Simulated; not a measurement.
# CH5GaO: molecular dynamics

The plan is to follow the molecule's vibrations and see whether its bonds hold. The start is relaxed first. Runs: 100 steps of 1 fs at constant energy, with velocities drawn for 1000 K; 40 steps of 3 fs at constant energy, with velocities drawn for 2000 K; 100 steps of 0.25 fs under a Langevin thermostat at 300 K.

All numbers below are computed with an electronic-structure code (RKS PBE0-D4/def2-SVP).

## (1) The system as given

Bond lengths: Ga1–C2 1.980 Å, C2–H3 1.110 Å, C2–H4 1.110 Å, C2–H5 1.110 Å, Ga1–O6 1.790 Å, O6–H7 1.010 Å, Ga1–H8 1.570 Å. Angles: Ga1–C2–H3 109.5°, Ga1–C2–H4 109.5°, Ga1–C2–H5 109.5°, H3–C2–H4 109.4°, H3–C2–H5 109.4°, H4–C2–H5 109.4°, C2–Ga1–O6 120.0°, C2–Ga1–H8 120.0°, O6–Ga1–H8 120.0°, Ga1–O6–H7 109.5°.

Structure file:

```xyz
8

Ga    0.0000    0.0000    0.0000
C     0.0000    0.0000    1.9800
H    -0.9996   -0.3092    2.3505
H     0.7676   -0.7111    2.3505
H     0.2320    1.0203    2.3505
O     1.5501    0.0000   -0.8950
H     1.8500   -0.9519   -1.0499
H    -1.3596    0.0000   -0.7850
```

## (2) Preparing the start

Contents of input.yaml:

```yaml
crystal:
  periodic: [false, false, false]
  atoms:
    - { symbol: Ga, position_ang: [0.0, 0.0, 0.0] }
    - { symbol: C, position_ang: [0.0, 0.0, 1.98] }
    - { symbol: H, position_ang: [-0.9996, -0.3092, 2.3505] }
    - { symbol: H, position_ang: [0.7676, -0.7111, 2.3505] }
    - { symbol: H, position_ang: [0.232, 1.0203, 2.3505] }
    - { symbol: O, position_ang: [1.5501, 0.0, -0.895] }
    - { symbol: H, position_ang: [1.85, -0.9519, -1.0499] }
    - { symbol: H, position_ang: [-1.3596, 0.0, -0.785] }
basis:
  gaussian: { orbitals: def2-SVP }
hamiltonian:
  xc: pbe0
  dispersion: d4
relax:
  f_tol: 0.02
  max_steps: 40
output:
  orbitals: {}
```

On the command line:

```sh
> dft run input.yaml --threads 2 --pin off --max-ram 3072MiB --backend cpu --events-out ev --progress --plain --runs-dir out
```

What it wrote, cut to the lines that bear on the results:

```text
Warning: RAYON_NUM_THREADS=2 ignored (pool sized by the plan → 2); use --threads N
[...]
Functional definition: PBE0
[...]
914 factors; integrals over basis functions are off by at most 3.5e-4 eV
[...]
mean field -55524.31355152 eV, -2040.4808872867 hartree, gradient 4.4e-5 eV, S^2 0.000000; 0 other end points of the search recorded, 0 dependent functions left out
[...]
reference -55524.31357973 eV, -2040.4808883236 hartree; 25, 25 occupied and 60, 60 virtual orbitals, 914 factors
relax step   1: F+E_penalty+E_count = -55524.40969845 eV  Δ(F+E_penalty+E_count) = +0.000e0 eV  max|allowed force component| = 2.129e0 eV/Å  Δτ_max = 0.0000 Å  (24 SCF iters, accepted)
[...]
relax step   3: F+E_penalty+E_count = -55524.51449285 eV  Δ(F+E_penalty+E_count) = -1.805e-2 eV  max|allowed force component| = 2.776e-1 eV/Å  Δτ_max = 0.0403 Å  (25 SCF iters, accepted)
[...]
relax step   5: F+E_penalty+E_count = -55524.53104132 eV  Δ(F+E_penalty+E_count) = -9.732e-3 eV  max|allowed force component| = 2.243e-1 eV/Å  Δτ_max = 0.0570 Å  (29 SCF iters, accepted)
[...]
relax step   7: F+E_penalty+E_count = -55524.70278402 eV  Δ(F+E_penalty+E_count) = -9.545e-2 eV  max|allowed force component| = 4.412e-1 eV/Å  Δτ_max = 0.2000 Å  (28 SCF iters, accepted)
[...]
relax step   9: F+E_penalty+E_count = -55524.74328202 eV  Δ(F+E_penalty+E_count) = -2.074e-3 eV  max|allowed force component| = 8.097e-2 eV/Å  Δτ_max = 0.0509 Å  (24 SCF iters, accepted)
[...]
relax step  10: F+E_penalty+E_count = -55524.74467200 eV  Δ(F+E_penalty+E_count) = -1.390e-3 eV  max|allowed force component| = 3.481e-2 eV/Å  Δτ_max = 0.0288 Å  (24 SCF iters, accepted)
[...]
relax step  11: F+E_penalty+E_count = -55524.74491786 eV  Δ(F+E_penalty+E_count) = -2.459e-4 eV  max|allowed force component| = 2.156e-2 eV/Å  Δτ_max = 0.0217 Å  (25 SCF iters, accepted)
[...]
914 factors; integrals over basis functions are off by at most 3.8e-4 eV
mean field -55524.64853467 eV, -2040.4931976908 hartree, gradient 7.6e-5 eV, S^2 0.000000; 0 other end points of the search recorded, 0 dependent functions left out
[...]
reference -55524.64856233 eV, -2040.4931987072 hartree; 25, 25 occupied and 60, 60 virtual orbitals, 914 factors
```

## (3) More of the same log: start relaxed

The log, continued, cut to the lines that bear on the results:

```text
relax step  12: F+E_penalty+E_count = -55524.74508776 eV  Δ(F+E_penalty+E_count) = -1.699e-4 eV  max|allowed force component| = 3.573e-2 eV/Å  Δτ_max = 0.0342 Å  (25 SCF iters, accepted)
[...]
relax step  14: F+E_penalty+E_count = -55524.74536539 eV  Δ(F+E_penalty+E_count) = -1.532e-4 eV  max|allowed force component| = 4.577e-2 eV/Å  Δτ_max = 0.0298 Å  (24 SCF iters, accepted)
[...]
relax step  16: F+E_penalty+E_count = -55524.74517829 eV  Δ(F+E_penalty+E_count) = +2.745e-4 eV  max|allowed force component| = 6.073e-2 eV/Å  Δτ_max = 0.0519 Å  (24 SCF iters, rejected (line search))
[...]
relax step  18: F+E_penalty+E_count = -55524.74493722 eV  Δ(F+E_penalty+E_count) = +6.207e-4 eV  max|allowed force component| = 6.662e-2 eV/Å  Δτ_max = 0.0717 Å  (25 SCF iters, rejected (line search))
[...]
reference -55524.64908644 eV, -2040.4932179676 hartree; 25, 25 occupied and 60, 60 virtual orbitals, 914 factors
Total energy: -55524.74559121 eV, -2040.4967644525 hartree
Atom 0 at    -0.126560     0.011001    -0.031496 Å, force     0.001827     0.011061    -0.018460 eV/Å
Atom 1 at     0.050506    -0.022455     1.922906 Å, force    -0.005371    -0.011148    -0.001365 eV/Å
Atom 2 at    -0.767286    -0.613740     2.364262 Å, force     0.001582    -0.001101     0.009291 eV/Å
Atom 3 at     1.008873    -0.451081     2.250295 Å, force     0.002651    -0.001224     0.002354 eV/Å
Atom 4 at    -0.030760     0.998512     2.328655 Å, force    -0.002097     0.005564    -0.004890 eV/Å
Atom 5 at     1.238107    -0.523112    -1.061250 Å, force     0.000063    -0.002629     0.006191 eV/Å
Atom 6 at     2.021951    -0.815180    -0.585851 Å, force     0.002750    -0.000586    -0.000594 eV/Å
Atom 7 at    -1.354331     0.464156    -0.885920 Å, force    -0.001406     0.000062     0.007473 eV/Å
Dipole moment:     0.072025    -0.020365     0.456715 e Å
```

Wall time 22 s (2 threads of Intel Xeon 6975P-C (Granite Rapids), shared host); peak memory 0.2 GiB.

The steps of the relaxation:

```csv
step,energy from step 1 (eV),largest force component (eV/Å)
1,0.0000,2.1294
2,-0.0867,0.8588
3,-0.1048,0.2776
4,-0.1116,0.2312
5,-0.1213,0.2243
6,-0.1976,0.5997
7,-0.2931,0.4412
8,-0.3315,0.0782
9,-0.3336,0.0810
10,-0.3350,0.0348
11,-0.3352,0.0216
12,-0.3354,0.0357
13,-0.3355,0.0371
14,-0.3357,0.0458
15,-0.3358,0.0417
16x,-0.3355,0.0607
17,-0.3359,0.0246
18x,-0.3352,0.0666
19x,-0.3354,0.0989
20,-0.3359,0.0185
```

Step 1 is the start. 3 steps were tried and not accepted (16, 18, 19; marked x where the table lists them).

After: Bond lengths: Ga1–C2 1.963 Å, C2–H3 1.101 Å, C2–H4 1.100 Å, C2–H5 1.102 Å, Ga1–O6 1.791 Å, O6–H7 0.962 Å, Ga1–H8 1.563 Å. Angles: Ga1–C2–H3 109.9°, Ga1–C2–H4 112.4°, Ga1–C2–H5 110.1°, H3–C2–H4 108.6°, H3–C2–H5 107.2°, H4–C2–H5 108.4°, C2–Ga1–O6 119.9°, C2–Ga1–H8 128.3°, O6–Ga1–H8 111.8°, Ga1–O6–H7 115.3°.

## (4) Run 1

100 steps of 1 fs at constant energy, with velocities drawn for 1000 K, from the relaxed start.

Contents of input.yaml:

```yaml
crystal:
  periodic: [false, false, false]
  atoms:
    - { symbol: Ga, position_ang: [-0.12656, 0.011001, -0.031496] }
    - { symbol: C, position_ang: [0.050506, -0.022455, 1.922906] }
    - { symbol: H, position_ang: [-0.767286, -0.61374, 2.364262] }
    - { symbol: H, position_ang: [1.008873, -0.451081, 2.250295] }
    - { symbol: H, position_ang: [-0.03076, 0.998512, 2.328655] }
    - { symbol: O, position_ang: [1.238107, -0.523112, -1.06125] }
    - { symbol: H, position_ang: [2.021951, -0.81518, -0.585851] }
    - { symbol: H, position_ang: [-1.354331, 0.464156, -0.88592] }
basis:
  gaussian: { orbitals: def2-SVP }
hamiltonian:
  xc: pbe0
  dispersion: d4
md:
  timestep: 1.0
  n_steps: 100
  ensemble: nve
  temperature: 1000.0
  initial_velocities: maxwell_boltzmann
  seed: 402027
```

On the command line:

```sh
> dft run input.yaml --threads 2 --pin off --max-ram 3072MiB --backend cpu --events-out ev --progress --plain --runs-dir out
```

What it wrote, cut to the lines that bear on the results:

```text
Warning: RAYON_NUM_THREADS=2 ignored (pool sized by the plan → 2); use --threads N
[...]
[... 1 set-up line as earlier in the session ...]
[...]
915 factors; integrals over basis functions are off by at most 4.8e-4 eV
[...]
mean field -55524.64905239 eV, -2040.4932167163 hartree, gradient 5.3e-5 eV, S^2 0.000000; 0 other end points of the search recorded, 0 dependent functions left out
[...]
reference -55524.64907974 eV, -2040.4932177216 hartree; 25, 25 occupied and 60, 60 virtual orbitals, 915 factors
md step     0: t =     0.00 fs  T =  1000.0 K  F+E_penalty+E_count = -55524.74555716 eV  E_kin = 0.775560 eV  conserved = -55523.96999717 eV  (24 SCF iters)
[...]
md step    12: t =    12.00 fs  T =   446.4 K  F+E_penalty+E_count = -55524.30449577 eV  E_kin = 0.346176 eV  conserved = -55523.95831931 eV  (26 SCF iters, 3 dispersion substeps)
[...]
md step    24: t =    24.00 fs  T =   570.7 K  F+E_penalty+E_count = -55524.39622144 eV  E_kin = 0.442617 eV  conserved = -55523.95360423 eV  (25 SCF iters, 3 dispersion substeps)
[...]
md step    36: t =    36.00 fs  T =   487.9 K  F+E_penalty+E_count = -55524.33334306 eV  E_kin = 0.378375 eV  conserved = -55523.95496849 eV  (25 SCF iters, 3 dispersion substeps)
[...]
md step    48: t =    48.00 fs  T =   458.5 K  F+E_penalty+E_count = -55524.31018153 eV  E_kin = 0.355630 eV  conserved = -55523.95455114 eV  (25 SCF iters, 3 dispersion substeps)
md step    49: t =    49.00 fs  T =   428.6 K  F+E_penalty+E_count = -55524.28685957 eV  E_kin = 0.332422 eV  conserved = -55523.95443772 eV  (26 SCF iters, 3 dispersion substeps)
```

## (5) More of the same log: dynamics from the start

The log, continued, cut to the lines that bear on the results:

```text
md step    50: t =    50.00 fs  T =   463.0 K  F+E_penalty+E_count = -55524.32192510 eV  E_kin = 0.359056 eV  conserved = -55523.96286872 eV  (26 SCF iters, 3 dispersion substeps)
[...]
md step    62: t =    62.00 fs  T =   405.4 K  F+E_penalty+E_count = -55524.26735193 eV  E_kin = 0.314390 eV  conserved = -55523.95296237 eV  (25 SCF iters, 3 dispersion substeps)
[...]
md step    74: t =    74.00 fs  T =   328.4 K  F+E_penalty+E_count = -55524.20469606 eV  E_kin = 0.254679 eV  conserved = -55523.95001679 eV  (25 SCF iters, 3 dispersion substeps)
[...]
md step    86: t =    86.00 fs  T =   521.1 K  F+E_penalty+E_count = -55524.36047647 eV  E_kin = 0.404177 eV  conserved = -55523.95629978 eV  (25 SCF iters, 3 dispersion substeps)
[...]
Total energy: -55524.27573450 eV, -2040.4794975369 hartree
Atom 0 at    -0.162625    -0.013253    -0.048976 Å, force     1.661577    -0.559744     0.911399 eV/Å
Atom 1 at     0.084210     0.057063     2.040525 Å, force     0.813396    -0.971928    -3.493295 eV/Å
Atom 2 at    -0.799285     0.196384     2.588637 Å, force    -1.358527     0.467475     1.061533 eV/Å
Atom 3 at     0.523374    -0.918860     2.191666 Å, force    -0.084386    -0.930679     0.368957 eV/Å
Atom 4 at     0.918531     0.692927     2.218505 Å, force     0.579775     1.328078     0.500732 eV/Å
Atom 5 at     1.338766    -0.447410    -1.061149 Å, force    -2.348922     0.919610     0.002906 eV/Å
Atom 6 at     2.093426    -0.878918    -0.712293 Å, force     1.100844    -0.471907     0.797174 eV/Å
Atom 7 at    -1.362260     0.019695    -1.009107 Å, force    -0.363757     0.219096    -0.149408 eV/Å
Dipole moment:     0.007041    -0.039397     0.412892 e Å
```

Run time: 90 s. Hardware: 2 threads of Intel Xeon 6975P-C (Granite Rapids), shared host; peak memory 0.2 GiB.

## (6) What the atoms did

The trajectory, every 6 steps (energies from step 0):

| time (fs) | T (K) | potential energy change (meV/atom) | total energy change (meV/atom) |
| --- | --- | --- | --- |
| 0.0 | 1000 | 0.0 | 0.00 |
| 6.0 | 519 | 48.6 | 2.06 |
| 12.0 | 446 | 55.1 | 1.46 |
| 18.0 | 274 | 72.4 | 1.97 |
| 24.0 | 571 | 43.7 | 2.05 |
| 30.0 | 543 | 45.1 | 0.80 |
| 36.0 | 488 | 51.5 | 1.88 |
| 42.0 | 487 | 50.2 | 0.47 |
| 48.0 | 459 | 54.4 | 1.93 |
| 54.0 | 578 | 42.1 | 1.17 |
| 60.0 | 512 | 49.0 | 1.64 |
| 66.0 | 457 | 54.7 | 2.07 |
| 72.0 | 416 | 57.6 | 0.98 |
| 78.0 | 417 | 58.9 | 2.43 |
| 84.0 | 591 | 40.4 | 0.72 |
| 90.0 | 483 | 52.1 | 2.04 |
| 96.0 | 474 | 52.1 | 1.15 |
| 100.0 | 407 | 58.7 | 1.26 |

time (fs), T (K) and a bar:
```
      0.0       1000 ##############################
      4.0        733 ##################
      9.0        500 ########
     13.0        431 #####
     17.0        341 #
     22.0        603 ############
     26.0        667 ###############
     30.0        543 ##########
     35.0        511 ########
     39.0        403 ###
     43.0        472 ######
     48.0        459 ######
     52.0        421 ####
     57.0        559 ##########
     61.0        396 ###
     65.0        464 ######
     70.0        448 #####
     74.0        328 
     78.0        417 ####
     83.0        526 #########
     87.0        497 ########
     91.0        531 #########
     96.0        474 #######
    100.0        407 ####
```

## (7) Frames from the trajectory

Extended XYZ, with forces in eV/Å:

```xyz
8
time_fs=12.0 T=446 dE=0.4411
Ga   -0.110    0.022   -0.003    0.115   -1.137   -2.653
C    -0.001   -0.016    1.835    0.023   -0.557    1.284
H    -0.936   -0.478    2.149   -0.347   -0.212    0.181
H     0.816   -0.608    2.213    0.647   -0.319    0.362
H     0.021    0.950    2.273    0.134    1.337    0.746
O     1.235   -0.543   -1.119    0.992    0.062    1.656
H     2.063   -0.744   -0.581   -1.572    0.455   -1.131
H    -1.549   -0.073   -0.609    0.009    0.371   -0.444
8
time_fs=25.0 T=679 dE=0.2524
Ga   -0.094    0.012   -0.021   -0.733   -0.693    0.056
C    -0.031    0.006    1.952    0.352    0.401   -1.061
H    -1.041   -0.331    2.121   -0.638   -0.306    0.628
H     0.708   -0.676    2.341    0.379   -0.737    0.183
H     0.146    0.944    2.455   -0.111    0.797    0.220
O     1.189   -0.527   -1.126   -0.290    0.189   -0.370
H     2.071   -0.562   -0.775    0.692   -0.032    0.256
H    -1.507   -0.157   -0.753    0.349    0.379    0.089
8
time_fs=38.0 T=513 dE=0.3830
Ga   -0.091   -0.013   -0.037   -1.289    0.496    1.501
C    -0.052    0.046    2.061    0.254   -0.015   -0.327
H    -1.026   -0.186    2.523   -0.309    0.099   -0.519
H     0.573   -0.812    2.430    0.136    0.909   -0.188
H     0.222    1.053    2.522    0.185   -1.161   -0.649
O     1.181   -0.495   -1.143    1.326   -0.030   -0.354
H     2.127   -0.414   -0.947   -0.460   -0.210    0.094
H    -1.334    0.303   -0.995    0.158   -0.088    0.443
8
time_fs=50.0 T=463 dE=0.4236
Ga   -0.107   -0.028   -0.024    0.689    0.302    0.650
C    -0.073    0.048    2.053    1.830    0.292   -1.190
H    -1.107    0.023    2.482    0.917   -0.008   -0.069
H     0.690   -0.702    2.433   -1.253    0.376   -0.050
H     0.493    1.038    2.214   -1.170   -0.907   -0.005
O     1.239   -0.466   -1.187   -1.269    0.279    0.448
H     2.136   -0.501   -0.877    0.636   -0.223    0.387
H    -1.210    0.679   -0.853   -0.379   -0.110   -0.172
8
time_fs=62.0 T=405 dE=0.4782
Ga   -0.117   -0.035   -0.002    0.722    0.209   -1.671
C    -0.011    0.033    1.890   -0.775    0.897    2.900
H    -1.034    0.211    2.370    0.706   -0.338   -0.931
H     0.426   -0.719    2.611    0.226    0.683   -0.959
H     0.422    1.086    2.057    0.059   -1.297   -0.062
O     1.260   -0.421   -1.179    1.012   -0.947    2.357
H     2.035   -0.823   -0.646   -1.836    0.951   -1.436
H    -1.271    0.748   -0.703   -0.114   -0.158   -0.198
8
time_fs=75.0 T=428 dE=0.4500
Ga   -0.114   -0.037   -0.011   -1.052    0.644   -1.127
C     0.026    0.050    1.863   -0.413    0.064    0.354
H    -1.069    0.201    2.027    0.790    0.042    1.033
H     0.506   -0.774    2.386   -0.295   -0.409    0.273
H     0.660    0.928    2.050   -0.388    0.350    0.211
O     1.230   -0.383   -1.074   -0.445    0.798   -1.455
H     1.775   -1.069   -0.764    1.449   -1.298    0.606
H    -1.421    0.522   -0.750    0.355   -0.190    0.105
8
time_fs=88.0 T=515 dE=0.3868
Ga   -0.131   -0.027   -0.039   -1.185    0.249    0.949
C     0.049    0.063    1.943   -0.395   -0.433   -0.898
H    -0.774    0.215    2.610   -1.585    0.095    0.022
H     0.432   -0.890    2.263    0.771   -0.780    0.236
H     0.689    0.839    2.283    1.471    0.914    0.067
O     1.260   -0.400   -1.034    1.493   -1.221   -0.610
H     1.920   -1.120   -0.907   -0.811    1.082    0.107
H    -1.444    0.174   -0.904    0.242    0.094    0.126
8
time_fs=100.0 T=407 dE=0.4699
Ga   -0.163   -0.013   -0.049    1.662   -0.560    0.911
C     0.084    0.057    2.041    0.813   -0.972   -3.493
H    -0.799    0.196    2.589   -1.359    0.468    1.062
H     0.523   -0.919    2.192   -0.084   -0.931    0.369
H     0.918    0.693    2.219    0.580    1.328    0.501
O     1.339   -0.447   -1.061   -2.349    0.920    0.003
H     2.093   -0.879   -0.712    1.101   -0.472    0.797
H    -1.362    0.020   -1.009   -0.364    0.219   -0.149
```

Reading of run 1. The temperature starts at 1000 K and averages 494 K in the second half, where it ranges from 322 to 686 K; a mean near half the start is what vibrations about a minimum give, since they share energy equally between motion and strain. The total energy strays from its start by at most 2.89 meV/atom, 6.0 % of the mean kinetic energy, which is poor: the step of 1 fs is too long for the fastest motion. The bonding pattern survives the run.

## (8) Run 2

40 steps of 3 fs at constant energy, with velocities drawn for 2000 K, from the relaxed start.

input.yaml: that of step 4 with these lines changed.

```diff
@@ -17,7 +17,7 @@
 md:
-  timestep: 1.0
-  n_steps: 100
+  timestep: 3.0
+  n_steps: 40
   ensemble: nve
-  temperature: 1000.0
+  temperature: 2000.0
   initial_velocities: maxwell_boltzmann
-  seed: 402027
+  seed: 61702
```

On the command line:

```sh
> dft run input.yaml --threads 2 --pin off --max-ram 3072MiB --backend cpu --events-out ev --progress --plain --runs-dir out
```

What it wrote, cut to the lines that bear on the results:

```text
Warning: RAYON_NUM_THREADS=2 ignored (pool sized by the plan → 2); use --threads N
[...]
[... 1 set-up line as earlier in the session ...]
[...]
915 factors; integrals over basis functions are off by at most 4.8e-4 eV
[...]
mean field -55524.64905239 eV, -2040.4932167163 hartree, gradient 5.3e-5 eV, S^2 0.000000; 0 other end points of the search recorded, 0 dependent functions left out
[...]
reference -55524.64907974 eV, -2040.4932177216 hartree; 25, 25 occupied and 60, 60 virtual orbitals, 915 factors
md step     0: t =     0.00 fs  T =  2000.0 K  F+E_penalty+E_count = -55524.74555716 eV  E_kin = 1.551120 eV  conserved = -55523.19443717 eV  (24 SCF iters)
[...]
md step    10: t =    30.00 fs  T = 560108.6 K  F+E_penalty+E_count = -55484.15698443 eV  E_kin = 434.397810 eV  conserved = -55049.75917434 eV  (56 SCF iters, 53 dispersion substeps)
[...]
md step    40: t =   120.00 fs  T = 2535310.2 K  F+E_penalty+E_count = -55491.36477798 eV  E_kin = 1966.285131 eV  conserved = -53525.07900248 eV  (2960 SCF iters)
Total energy: -55491.36486359 eV, -2039.2700453391 hartree
Atom 0 at    -3.618570    -0.242914     6.065465 Å, force    -1.389026     0.094837    -0.825725 eV/Å
Atom 1 at     0.763605     5.224603   -10.339503 Å, force     1.191711     1.711861    -3.230657 eV/Å
Atom 2 at   -29.022026    15.416426   147.466060 Å, force     0.000006    -0.000003    -0.000005 eV/Å
Atom 3 at    26.519041   -85.824352    14.842006 Å, force    -0.000049     0.000167    -0.000045 eV/Å
Atom 4 at     1.336609     6.047577   -11.892489 Å, force    -1.192100    -1.711916     3.230372 eV/Å
Atom 5 at   -13.352859    10.881574   -27.885090 Å, force     0.000337    -0.000137     0.000411 eV/Å
Atom 6 at   472.010062  -161.905903     0.149338 Å, force    -0.000006     0.000002     0.000002 eV/Å
Atom 7 at    -5.333045    -0.125574     5.045376 Å, force     1.389126    -0.094811     0.825647 eV/Å
Dipole moment:    -8.843328     4.815732    -2.001277 e Å
```

Run time: 4.4 min. Hardware: 2 threads of Intel Xeon 6975P-C (Granite Rapids), shared host; peak memory 0.23 GiB.

(Part 1 of 2 ends here.)
